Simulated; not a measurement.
Consider vertical spin-state energies of C3H7NSi, SMILES NC#CC[SiH3] (unnamed code through its Python package).

`spin_c3h7nsi.py`
```python
"""Gap between spin states of C3H7NSi at one geometry."""

import warnings

import dft as az

BASIS_SET = "def2-TZVP"
XC = "PBE0"
DISPERSION = "d4"

GEOMETRY = """
N     1.19950    2.79030   -0.41030
C     0.78630    1.46850   -0.05970
C     0.45670    0.35050    0.22340
C     0.19510   -1.01700    0.59690
Si   -1.36170   -1.69360   -0.33110
H     1.09210    3.51250    0.34850
H     2.10350    2.92200   -0.83380
H    -0.03820   -1.05640    1.67090
H     0.97870   -1.67170    0.45500
H    -1.12200   -1.71930   -1.75700
H    -1.65660   -3.07750    0.14940
H    -2.55640   -0.86340   -0.01800
"""


def main() -> None:
    warnings.simplefilter("ignore", az.DeckWarning)

    c3h7nsi = az.Crystal.molecule()
    for line in GEOMETRY.strip().splitlines():
        symbol, *xyz = line.split()
        c3h7nsi = c3h7nsi.atom(symbol, [float(v) for v in xyz])

    calculation = c3h7nsi.calculation()
    calculation = calculation.basis(gaussian=BASIS_SET)
    calculation = calculation.functional(XC, dispersion=DISPERSION)
    found = {}
    for unpaired in [0, 2]:
        data = calculation.spin("collinear", total=unpaired).run(threads=1, backend="cpu").report
        s = unpaired / 2
        found[unpaired] = data["free_energy_ev"]
        print(f"2S+1 = {unpaired + 1}: E = {found[unpaired]:.5f} eV, <S^2> = {abs(data['mean_field']['state']['spin_squared']):.3f} (pure state {s * (s + 1):.2f})")
    lowest = min(found, key=found.get)
    for unpaired, e in found.items():
        print(f"multiplicity {unpaired + 1}: {96.485332 * (e - found[lowest]):.1f} kJ/mol above the lowest")


if __name__ == "__main__":
    main()
```

Which spin state is lowest at this geometry, and how far above lie the others?

In order: multiplicity 1 (+0.00 eV) and multiplicity 3 (+5.19 eV), all at the one geometry.

What the script printed:

```console
$ python spin_c3h7nsi.py
2S+1 = 1: E = -12583.44425 eV, <S^2> = 0.000 (pure state 0.00)
2S+1 = 3: E = -12578.25830 eV, <S^2> = 2.011 (pure state 2.00)
multiplicity 1: 0.0 kJ/mol above the lowest
multiplicity 3: 500.4 kJ/mol above the lowest
```

Caveats:
- Total energies depend on the basis set; only differences at equal settings carry meaning.
- The geometry is a force-field or estimated start, not a minimum of this method, and the basis set is short of its limit. All parts are taken at fixed geometry, without zero-point energy.
- Wall time of the script: 3.1 min on 1 thread of Arm Neoverse V2, on a shared host, peak memory 0.92 GiB.

(Lines on the test bed's own set-up are left out of the output.)
